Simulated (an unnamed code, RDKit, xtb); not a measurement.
# Isomers of C5H6Cl2O2, a sample narrowed down

Which of a sample of isomers of C5H6Cl2O2 is the most stable in the gas at 298.15 K, and what are its properties? The sample is small against all isomers, and the most stable one of this formula need not be in it.

The funnel: GFN2-xTB relaxations, single points with a density functional, relaxations at PBE0-D3(BJ)/def2-SVP, harmonic vibrations (at GFN2-xTB), and a last energy at a higher level. All values are calculated.

### 1 Possible bonding patterns

Isomers were taken from a list of plausible structures; this is a sample, not all of them. That gives 14 candidates.

```
label                   SMILES     spin
 c080  O=C(O)/C=C\[C@H](Cl)CCl  singlet
 c114      C=C(C(=O)OC)C(Cl)Cl  singlet
 c148      CC(=O)O/C=C/C(Cl)Cl  singlet
 c164      C=CC(Cl)(Cl)CC(=O)O  singlet
 c177      C/C=C(/OC=O)C(Cl)Cl  singlet
 c269        C=COC(=O)CC(Cl)Cl  singlet
 c283    CO/C(C(=O)Cl)=C(\C)Cl  singlet
 c317    C[C@H](C=C(Cl)Cl)OC=O  singlet
 c397      CO/C(CCl)=C(\Cl)C=O  singlet
 c623        O=CC(=O)CCC(Cl)Cl  singlet
 c642        O=C(Cl)CCCC(=O)Cl  singlet
 c696        C=CC(=O)OCC(Cl)Cl  singlet
 c708    CC(C)(C(=O)Cl)C(=O)Cl  singlet
 c785      COC(=O)C(C)=C(Cl)Cl  singlet
```

Candidates are built by distance geometry, with a force field where one applies, in up to four conformers (letters a to d).

### 2 Cheap relaxation of all starts

All 43 starts are relaxed the same way. One of them, c642a (taken from a list of plausible isomers, embedded by distance geometry and MMFF94), in full:

Contents of start.xyz:

```xyz
15
c642a
C     -1.593947     0.176885    -0.842593
C     -0.599334     1.307161    -0.848612
C      0.757464     0.976017    -0.256097
C      1.656043     0.093189    -1.247445
C      2.195647     0.866909    -2.415459
Cl    -3.149863     0.583004    -1.419038
Cl     3.211864    -0.098496    -3.411303
O     -1.303600    -0.957135    -0.530324
O      1.885222     2.033292    -2.639180
H     -0.551724     1.730117    -1.909443
H     -1.065225     2.088895    -0.214234
H      1.276653     1.918355    -0.024917
H      0.649707     0.390418     0.652241
H      2.495968    -0.249441    -0.647305
H      1.025542    -0.771676    -1.592339
```

Command:

```sh
$ xtb start.xyz --gfn 2 --opt
```

The log of the run, shortened:

```text
* xtb version 6.7.1
[...]
          :  # basis functions                  54          :
[...]
          :  # electrons                        52          :
[...]
          :  Hamiltonian                  GFN2-xTB          :
[...]
          :  net charge                          0          :
          :  unpaired electrons                  0          :
[...]
   *** convergence criteria satisfied after 14 iterations ***
[...]
   *** GEOMETRY OPTIMIZATION CONVERGED AFTER 15 ITERATIONS ***
[...]
   *** convergence criteria satisfied after 3 iterations ***
[...]
         ::                     SUMMARY                     ::
         :::::::::::::::::::::::::::::::::::::::::::::::::::::
         :: total energy             -31.003875737573 Eh    ::
         :: gradient norm              0.000291808636 Eh/a0 ::
         :: HOMO-LUMO gap              4.169794683987 eV    ::
         ::.................................................::
         :: SCC energy               -31.261484242230 Eh    ::
         :: -> isotropic ES            0.053535059879 Eh    ::
         :: -> anisotropic ES         -0.004148824180 Eh    ::
         :: -> anisotropic XC          0.004673108974 Eh    ::
         :: -> dispersion             -0.012113077056 Eh    ::
         :: repulsion energy           0.257608504657 Eh    ::
         :: add. restraining           0.000000000000 Eh    ::
         :: total charge               0.000000000000 e     ::
         :::::::::::::::::::::::::::::::::::::::::::::::::::::
[...]
        26        2.0000           -0.4407497             -11.9934 (HOMO)
        27                         -0.2875126              -7.8236 (LUMO)
[...]
     #   Z          covCN         q      C6AA      α(0)
     1   6          2.724     0.312    21.699     7.626
     2   6          3.839    -0.099    22.360     6.727
     3   6          3.804    -0.059    21.629     6.621
     4   6          3.839    -0.099    22.360     6.727
     5   6          2.724     0.312    21.699     7.626
     6  17          0.944    -0.167   104.388    15.631
     7  17          0.944    -0.167   104.388    15.631
     8   8          0.876    -0.296    19.695     5.950
     9   8          0.876    -0.296    19.695     5.950
    10   1          0.924     0.113     1.669     2.020
    11   1          0.924     0.098     1.807     2.102
    12   1          0.924     0.068     2.103     2.268
    13   1          0.924     0.068     2.103     2.268
    14   1          0.924     0.098     1.807     2.102
[...]
molecular dipole:
                 x           y           z       tot (Debye)
 q only:        0.424       0.409       1.223
   full:        0.325       0.313       0.938       2.645
molecular quadrupole (traceless):
[...]
          | TOTAL ENERGY              -31.003875737573 Eh   |
          | GRADIENT NORM               0.000291808636 Eh/α |
          | HOMO-LUMO GAP               4.169794683987 eV   |
           -------------------------------------------------
[...]
```

### 3 The minima found

43 of the 43 relaxations converged; 2 ended on a minimum already found. 41 distinct structures remain, the lowest 22 here:

| label | start | SMILES after | spin | energy (kcal/mol) |
| --- | --- | --- | --- | --- |
| c642a | drawn | O=C(Cl)CCCC(=O)Cl | singlet | 0.0 |
| c642b | drawn | O=C(Cl)CCCC(=O)Cl | singlet | 1.0 |
| c642d | drawn | O=C(Cl)CCCC(=O)Cl | singlet | 1.5 |
| c642c | drawn | O=C(Cl)CCCC(=O)Cl | singlet | 1.7 |
| c708a | drawn | CC(C)(C(=O)Cl)C(=O)Cl | singlet | 1.8 |
| c708b | drawn | CC(C)(C(=O)Cl)C(=O)Cl | singlet | 2.8 |
| c708c | drawn | CC(C)(C(=O)Cl)C(=O)Cl | singlet | 4.5 |
| c785a | drawn | COC(=O)C(C)=C(Cl)Cl | singlet | 9.0 |
| c148a | drawn | CC(=O)O/C=C/C(Cl)Cl | singlet | 13.4 |
| c148c | drawn | CC(=O)O/C=C/C(Cl)Cl | singlet | 14.1 |
| c148b | drawn | CC(=O)O/C=C/C(Cl)Cl | singlet | 14.4 |
| c164c | drawn | C=CC(Cl)(Cl)CC(=O)O | singlet | 14.8 |
| c080b | drawn | O=C(O)/C=C\[C@H](Cl)CCl | singlet | 15.4 |
| c317a | drawn | C[C@H](C=C(Cl)Cl)OC=O | singlet | 15.5 |
| c164d | drawn | C=CC(Cl)(Cl)CC(=O)O | singlet | 15.5 |
| c080c | drawn | O=C(O)/C=C\[C@H](Cl)CCl | singlet | 15.7 |
| c164a | drawn | C=CC(Cl)(Cl)CC(=O)O | singlet | 15.8 |
| c317b | drawn | C[C@H](C=C(Cl)Cl)OC=O | singlet | 16.5 |
| c080a | drawn | O=C(O)/C=C\[C@H](Cl)CCl | singlet | 16.7 |
| c164b | drawn | C=CC(Cl)(Cl)CC(=O)O | singlet | 16.7 |
| c080d | drawn | O=C(O)/C=C\[C@H](Cl)CCl | singlet | 17.1 |
| c269a | drawn | C=COC(=O)CC(Cl)Cl | singlet | 18.2 |

### 4 Single points on the low minima

A choice of the minima (the low ones first, few conformers of a pattern, up to a cap) and the lowest that fell apart get a single point at r2SCAN-D4/def2-SVP on the tight-binding geometry, and one at HF/STO-3G for comparison. The lowest singlets are also tried as triplets at the same geometry (label ending in t). Within 30 kcal/mol but not screened, among others: c642d, c642c, c708c, c148b, c164a, c080a, c164b, c080d, c114b, c269d and 9 more. The first, c642a:

Contents of input.yaml:

```yaml
crystal:
  periodic: [false, false, false]
  atoms:
    - {symbol: C, position_ang: [-1.460810, 0.156339, -0.979163]}
    - {symbol: C, position_ang: [-0.583027, 1.347365, -0.794455]}
    - {symbol: C, position_ang: [0.787046, 0.987520, -0.214641]}
    - {symbol: C, position_ang: [1.628049, 0.119143, -1.153236]}
    - {symbol: C, position_ang: [2.006102, 0.828934, -2.408870]}
    - {symbol: Cl, position_ang: [-3.076811, 0.621371, -1.537417]}
    - {symbol: Cl, position_ang: [3.079228, -0.158373, -3.415477]}
    - {symbol: O, position_ang: [-1.204503, -0.988086, -0.806760]}
    - {symbol: O, position_ang: [1.681375, 1.907767, -2.777427]}
    - {symbol: H, position_ang: [-0.466262, 1.842781, -1.761389]}
    - {symbol: H, position_ang: [-1.097279, 2.053926, -0.140052]}
    - {symbol: H, position_ang: [1.324272, 1.913263, -0.005274]}
    - {symbol: H, position_ang: [0.649494, 0.446681, 0.722343]}
    - {symbol: H, position_ang: [2.543086, -0.203346, -0.652787]}
    - {symbol: H, position_ang: [1.080457, -0.787792, -1.421444]}
basis:
  gaussian: {orbitals: def2-SVP}
hamiltonian: {xc: {name: r2SCAN}, dispersion: d4}
scf: {lower_state_search: "off"}
```

Command:

```sh
$ dft run input.yaml --threads 4 --pin off --max-ram 7830MiB --events-out events.jsonl --progress --plain --runs-dir runs
```

The log of the run, shortened:

```text
Warning: RAYON_NUM_THREADS=4 ignored (pool sized by the plan → 4); use --threads N
Functional definition: r2SCAN
  name "r2SCAN"
[...]
1814 factors; their error is unknown
[...]
mean field -34401.36024835 eV, -1264.2266710474 hartree, gradient 6.1e-6 eV, S^2 0.000000; 0 other end points of the search recorded, 0 dependent functions left out
reference -34401.36025689 eV, -1264.2266713614 hartree; 43, 43 occupied and 121, 121 virtual orbitals, 1814 factors
Total energy: -34401.47840489 eV, -1264.2310132202 hartree
Checks for a lower state left out: stability, starts, cluster_reference, orbital_swaps, neighbouring_geometries, increment
```

Run time: 2.7 s. Hardware: 4 threads of Arm Neoverse V1, shared host; peak memory 0.24 GiB.

Relative energies in kcal/mol, each column from its lowest structure that stays in one piece:

| label | SMILES | spin | GFN2-xTB | HF/STO-3G | r2SCAN-D4/def2-SVP |
| --- | --- | --- | --- | --- | --- |
| c642a | O=C(Cl)CCCC(=O)Cl | singlet | 0.0 | 0.8 | 0.0 |
| c642b | O=C(Cl)CCCC(=O)Cl | singlet | 1.0 | 0.0 | 0.8 |
| c708a | CC(C)(C(=O)Cl)C(=O)Cl | singlet | 1.8 | 4.3 | 1.9 |
| c708b | CC(C)(C(=O)Cl)C(=O)Cl | singlet | 2.8 | 5.7 | 4.2 |
| c080b | O=C(O)/C=C\[C@H](Cl)CCl | singlet | 15.4 | 25.3 | 17.2 |
| c080c | O=C(O)/C=C\[C@H](Cl)CCl | singlet | 15.7 | 27.4 | 20.0 |
| c164c | C=CC(Cl)(Cl)CC(=O)O | singlet | 14.8 | 34.2 | 21.9 |
| c164d | C=CC(Cl)(Cl)CC(=O)O | singlet | 15.5 | 33.7 | 22.4 |
| c148a | CC(=O)O/C=C/C(Cl)Cl | singlet | 13.4 | 21.2 | 25.1 |
| c785a | COC(=O)C(C)=C(Cl)Cl | singlet | 9.0 | 29.4 | 26.8 |
| c269a | C=COC(=O)CC(Cl)Cl | singlet | 18.2 | 26.9 | 27.8 |
| c114a | C=C(C(=O)OC)C(Cl)Cl | singlet | 19.1 | 28.7 | 29.4 |
| c148c | CC(=O)O/C=C/C(Cl)Cl | singlet | 14.1 | 26.0 | 29.4 |
| c269b | C=COC(=O)CC(Cl)Cl | singlet | 18.7 | 30.5 | 30.3 |
| c317a | C[C@H](C=C(Cl)Cl)OC=O | singlet | 15.5 | 33.2 | 30.8 |
| c317b | C[C@H](C=C(Cl)Cl)OC=O | singlet | 16.5 | 35.5 | 33.5 |
| c708at | CC(C)(C(=O)Cl)C(=O)Cl | triplet | – | – | 103.6 |
| c642at | O=C(Cl)CCCC(=O)Cl | triplet | – | – | 105.9 |

Measured from c642a, GFN2-xTB misplaces c785a by 18 kcal/mol against r2SCAN-D4/def2-SVP, so minima dropped on its energies alone could hide the lowest isomer.

### 5 Third filter: density-functional geometries

3 candidates are relaxed at PBE0-D3(BJ)/def2-SVP (chosen among the lowest in one piece, one conformer a pattern). The first, c642a:

Edit input.yaml of step 4 so:

```diff
@@ -19,4 +19,10 @@
 basis:
-  gaussian: {orbitals: def2-SVP}
-hamiltonian: {xc: {name: r2SCAN}, dispersion: d4}
-scf: {lower_state_search: "off"}
+  gaussian:
+    orbitals: def2-SVP
+hamiltonian:
+  xc: {name: PBE0}
+  dispersion: d3bj
+scf:
+  lower_state_search: off
+relax:
+  f_tol: 0.006
```

Command:

```sh
$ dft run input.yaml --threads 4 --pin off --max-ram 7830MiB --events-out events.jsonl --progress --plain --runs-dir runs
```

The log of the run, shortened:

```text
Warning: RAYON_NUM_THREADS=4 ignored (pool sized by the plan → 4); use --threads N
[...]
Functional definition: PBE0
  name "PBE0"
[...]
1795 factors; integrals over basis functions are off by at most 3.2e-4 eV
[...]
mean field -34389.26198157 eV, -1263.7820679436 hartree, gradient 2.6e-6 eV, S^2 0.000000; 0 other end points of the search recorded, 0 dependent functions left out
[...]
reference -34389.26200803 eV, -1263.7820689162 hartree; 43, 43 occupied and 121, 121 virtual orbitals, 1795 factors
relax step   1: F+E_penalty+E_count = -34389.65154648 eV  Δ(F+E_penalty+E_count) = +0.000e0 eV  max|allowed force component| = 7.054e-1 eV/Å  Δτ_max = 0.0000 Å  (17 SCF iters, accepted)
[...]
relax step   3: F+E_penalty+E_count = -34389.68516036 eV  Δ(F+E_penalty+E_count) = -4.404e-4 eV  max|allowed force component| = 3.447e-1 eV/Å  Δτ_max = 0.0479 Å  (21 SCF iters, accepted)
[...]
Atom 6 at     3.056722    -0.199373    -3.466204 Å, force    -0.000192     0.000238     0.000574 eV/Å
Atom 7 at    -1.247610    -0.981469    -0.724006 Å, force    -0.000068     0.001011     0.000618 eV/Å
Atom 8 at     1.763742     1.939429    -2.746953 Å, force     0.000244    -0.000540     0.000572 eV/Å
Atom 9 at    -0.520669     1.858327    -1.753022 Å, force    -0.001124    -0.000857    -0.000559 eV/Å
Atom 10 at    -1.119319     2.042066    -0.120543 Å, force     0.000836     0.000408    -0.000459 eV/Å
Atom 11 at     1.310226     1.918598    -0.001846 Å, force    -0.000812     0.000091    -0.000226 eV/Å
Atom 12 at     0.661445     0.438712     0.718189 Å, force     0.000764    -0.000363    -0.000656 eV/Å
Atom 13 at     2.571022    -0.184774    -0.659065 Å, force    -0.000481     0.000044    -0.000334 eV/Å
Atom 14 at     1.134360    -0.806631    -1.437773 Å, force     0.000126    -0.000138    -0.000614 eV/Å
Dipole moment:     0.170366     0.163744     0.489962 e Å
Checks for a lower state left out: stability, starts, cluster_reference, orbital_swaps, neighbouring_geometries, increment
```

Wall time 35 s (4 threads of Arm Neoverse V1, shared host); peak memory 0.48 GiB.

Energy change by step (eV): 0.0000, -0.0332, -0.0336, -0.0413, -0.0417, -0.0420, -0.0422, -0.0428, -0.0429, -0.0429, -0.0429.

After the run. Bond lengths: C1–C2 1.500 Å, C2–C3 1.522 Å, C3–C4 1.522 Å, C4–C5 1.500 Å, C1–Cl6 1.788 Å, C5–Cl7 1.788 Å, C1–O8 1.185 Å, C5–O9 1.185 Å, C2–H10 1.102 Å, C2–H11 1.102 Å, C3–H12 1.101 Å, C3–H13 1.101 Å, C4–H14 1.102 Å, C4–H15 1.102 Å. Some angles: C1–C2–C3 113.6°, C2–C1–Cl6 111.9°, C2–C1–O8 127.3°, Cl6–C1–O8 120.7°, C2–C3–C4 114.8°, C3–C4–C5 113.6°, C4–C5–Cl7 111.9°, C4–C5–O9 127.3°, Cl7–C5–O9 120.7°, C1–C2–H10 108.0°.

### 6 After refinement

```csv
label,spin,r2SCAN-D4/def2-SVP (kcal/mol),"PBE0-D3(BJ)/def2-SVP, relaxed (kcal/mol)",time
c642a,singlet,0.0,0.0,35 s
c708a,singlet,1.9,2.4,35 s
c080b,singlet,17.2,14.8,69 s
```

c642a: Bond lengths: C1–C2 1.500 Å, C2–C3 1.522 Å, C3–C4 1.522 Å, C4–C5 1.500 Å, C1–Cl6 1.788 Å, C5–Cl7 1.788 Å, C1–O8 1.185 Å, C5–O9 1.185 Å, C2–H10 1.102 Å, C2–H11 1.102 Å, C3–H12 1.101 Å, C3–H13 1.101 Å, C4–H14 1.102 Å, C4–H15 1.102 Å. Some angles: C1–C2–C3 113.6°, C2–C1–Cl6 111.9°, C2–C1–O8 127.3°, Cl6–C1–O8 120.7°, C2–C3–C4 114.8°, C3–C4–C5 113.6°, C4–C5–Cl7 111.9°, C4–C5–O9 127.3°, Cl7–C5–O9 120.7°, C1–C2–H10 108.0°.

c708a: Bond lengths: C1–C2 1.531 Å, C2–C3 1.531 Å, C2–C4 1.528 Å, C2–C5 1.528 Å, C4–Cl6 1.785 Å, C5–Cl7 1.785 Å, C4–O8 1.181 Å, C5–O9 1.181 Å, C1–H10 1.098 Å, C1–H11 1.097 Å, C1–H12 1.099 Å, C3–H13 1.098 Å, C3–H14 1.099 Å, C3–H15 1.097 Å. Some angles: C1–C2–C3 111.4°, C1–C2–C4 108.8°, C1–C2–C5 109.1°, C3–C2–C4 109.1°, C3–C2–C5 108.8°, C4–C2–C5 109.6°, C2–C4–Cl6 112.5°, C2–C4–O8 126.3°, Cl6–C4–O8 121.2°, C2–C5–Cl7 112.5°.

c080b: Bond lengths: C1–C2 1.480 Å, C2–C3 1.340 Å, C3–C4 1.492 Å, C4–C5 1.520 Å, C4–Cl6 1.805 Å, C5–Cl7 1.782 Å, C1–O8 1.204 Å, C1–O9 1.343 Å, O9–H10 0.970 Å, C2–H11 1.092 Å, C3–H12 1.096 Å, C4–H13 1.094 Å, C5–H14 1.099 Å, C5–H15 1.098 Å. Some angles: C1–C2–C3 129.6°, C2–C1–O8 122.5°, C2–C1–O9 115.4°, O8–C1–O9 122.0°, C2–C3–C4 128.5°, C3–C4–C5 112.8°, C3–C4–Cl6 108.1°, C5–C4–Cl6 106.7°, C4–C5–Cl7 110.5°, C1–C2–H11 111.7°.

### 7 Harmonic analysis of the finalists

The lowest few in one piece go on as finalists. In this search the thermal terms come from GFN2-xTB at its own nearest minimum. The first, c642a:

Contents of start.xyz:

```xyz
15
c642a
C     -1.495286     0.152934    -0.960690
C     -0.592000     1.337471    -0.784373
C      0.780828     0.981525    -0.231714
C      1.639904     0.131633    -1.157156
C      2.043126     0.835537    -2.418931
Cl    -3.096075     0.623508    -1.601963
Cl     3.056722    -0.199373    -3.466204
O     -1.247610    -0.981469    -0.724006
O      1.763742     1.939429    -2.746953
H     -0.520669     1.858327    -1.753022
H     -1.119319     2.042066    -0.120543
H      1.310226     1.918598    -0.001846
H      0.661445     0.438712     0.718189
H      2.571022    -0.184774    -0.659065
H      1.134360    -0.806631    -1.437773
```

Command:

```sh
$ xtb start.xyz --gfn 2 --ohess tight
```

The log of the run, shortened:

```text
* xtb version 6.7.1
[...]
          :  # basis functions                  54          :
[...]
          :  # electrons                        52          :
[...]
          :  Hamiltonian                  GFN2-xTB          :
[...]
          :  net charge                          0          :
          :  unpaired electrons                  0          :
[...]
   *** convergence criteria satisfied after 13 iterations ***
[...]
   *** GEOMETRY OPTIMIZATION CONVERGED AFTER 13 ITERATIONS ***
[...]
   *** convergence criteria satisfied after 3 iterations ***
[...]
         ::                     SUMMARY                     ::
         :::::::::::::::::::::::::::::::::::::::::::::::::::::
         :: total energy             -31.003882301162 Eh    ::
         :: gradient norm              0.000211615958 Eh/a0 ::
         :: HOMO-LUMO gap              4.173610846092 eV    ::
         ::.................................................::
         :: SCC energy               -31.261508440070 Eh    ::
         :: -> isotropic ES            0.053528482729 Eh    ::
         :: -> anisotropic ES         -0.004138305010 Eh    ::
         :: -> anisotropic XC          0.004679953585 Eh    ::
         :: -> dispersion             -0.012138237884 Eh    ::
         :: repulsion energy           0.257626138908 Eh    ::
         :: add. restraining           0.000000000000 Eh    ::
         :: total charge               0.000000000000 e     ::
         :::::::::::::::::::::::::::::::::::::::::::::::::::::
[...]
        26        2.0000           -0.4409756             -11.9996 (HOMO)
        27                         -0.2875986              -7.8260 (LUMO)
[...]
molecular dipole:
                 x           y           z       tot (Debye)
 q only:        0.434       0.417       1.248
   full:        0.332       0.319       0.954       2.692
molecular quadrupole (traceless):
[...]
          | TOTAL ENERGY              -31.003882301239 Eh   |
          | TOTAL ENTHALPY            -30.890401728463 Eh   |
          | TOTAL FREE ENERGY         -30.937314081260 Eh   |
          | GRADIENT NORM               0.000211056556 Eh/α |
[...]
```

### 8 Zero-point energy and free-energy terms

As xtb prints them, at 298.15 K, with its own treatment of low modes:

```csv
label,SMILES,spin,lowest mode (cm⁻¹),zero-point (kcal/mol),G − E (kcal/mol)
c642a,O=C(Cl)CCCC(=O)Cl,singlet,25,64.4,41.8
c708a,CC(C)(C(=O)Cl)C(=O)Cl,singlet,41,63.8,41.3
c080b,O=C(O)/C=C\[C@H](Cl)CCl,singlet,13,63.9,40.7
```

### 9 Energies at the top level

Each finalist gets a single point at CCSD(T)/def2-SVP + MP2/def2-TZVPP - MP2/def2-SVP.

c642a, CCSD(T)/def2-SVP:

Contents of input.yaml:

```yaml
crystal:
  periodic: [false, false, false]
  atoms:
    - {symbol: C, position_ang: [-1.495286, 0.152934, -0.960690]}
    - {symbol: C, position_ang: [-0.592000, 1.337471, -0.784373]}
    - {symbol: C, position_ang: [0.780828, 0.981525, -0.231714]}
    - {symbol: C, position_ang: [1.639904, 0.131633, -1.157156]}
    - {symbol: C, position_ang: [2.043126, 0.835537, -2.418931]}
    - {symbol: Cl, position_ang: [-3.096075, 0.623508, -1.601963]}
    - {symbol: Cl, position_ang: [3.056722, -0.199373, -3.466204]}
    - {symbol: O, position_ang: [-1.247610, -0.981469, -0.724006]}
    - {symbol: O, position_ang: [1.763742, 1.939429, -2.746953]}
    - {symbol: H, position_ang: [-0.520669, 1.858327, -1.753022]}
    - {symbol: H, position_ang: [-1.119319, 2.042066, -0.120543]}
    - {symbol: H, position_ang: [1.310226, 1.918598, -0.001846]}
    - {symbol: H, position_ang: [0.661445, 0.438712, 0.718189]}
    - {symbol: H, position_ang: [2.571022, -0.184774, -0.659065]}
    - {symbol: H, position_ang: [1.134360, -0.806631, -1.437773]}
basis:
  gaussian:
    orbitals: def2-SVP
correlation:
  method: ccsd_t
  frozen_orbitals: {O: 1, C: 1, H: 0, Cl: 5}
```

Command:

```sh
$ dft run input.yaml --threads 4 --pin off --max-ram 7830MiB --events-out events.jsonl --progress --plain --runs-dir runs
```

The log of the run, shortened:

```text
Warning: RAYON_NUM_THREADS=4 ignored (pool sized by the plan → 4); use --threads N
Functional definition: HF
  name "HF"
[...]
1618 factors; integrals over basis functions are off by at most 9.6e-4 eV
[...]
mean field -34314.08496914 eV, -1261.0193636938 hartree, gradient 2.0e-6 eV, S^2 0.000000; 0 other end points of the search recorded, 0 dependent functions left out
17 core orbitals not correlated: weight in the atoms' cores, before any rotation towards them, 1.000 or more for the frozen orbitals, at most 0.000 for the correlated occupied ones
reference -34314.08496914 eV, -1261.0193636938 hartree; 26, 26 occupied and 121, 121 virtual orbitals, 1618 factors
second order -35.60688578 eV of doubles, -0.00000000 eV of singles
cycle   1  -36.07649633 eV  change   -4.7e-1 eV  update   1.5e-1
[...]
cycle   9  -37.27037493 eV  change   -6.0e-5 eV  update   5.5e-5
perturbative correction -1.26433194 eV, -0.0464633419 hartree
Total energy: -34352.61967602 eV, -1262.4354880517 hartree
```

Wall time 77 s (4 threads of Arm Neoverse V1, shared host); peak memory 1.8 GiB.

[end of part 1 of 2]
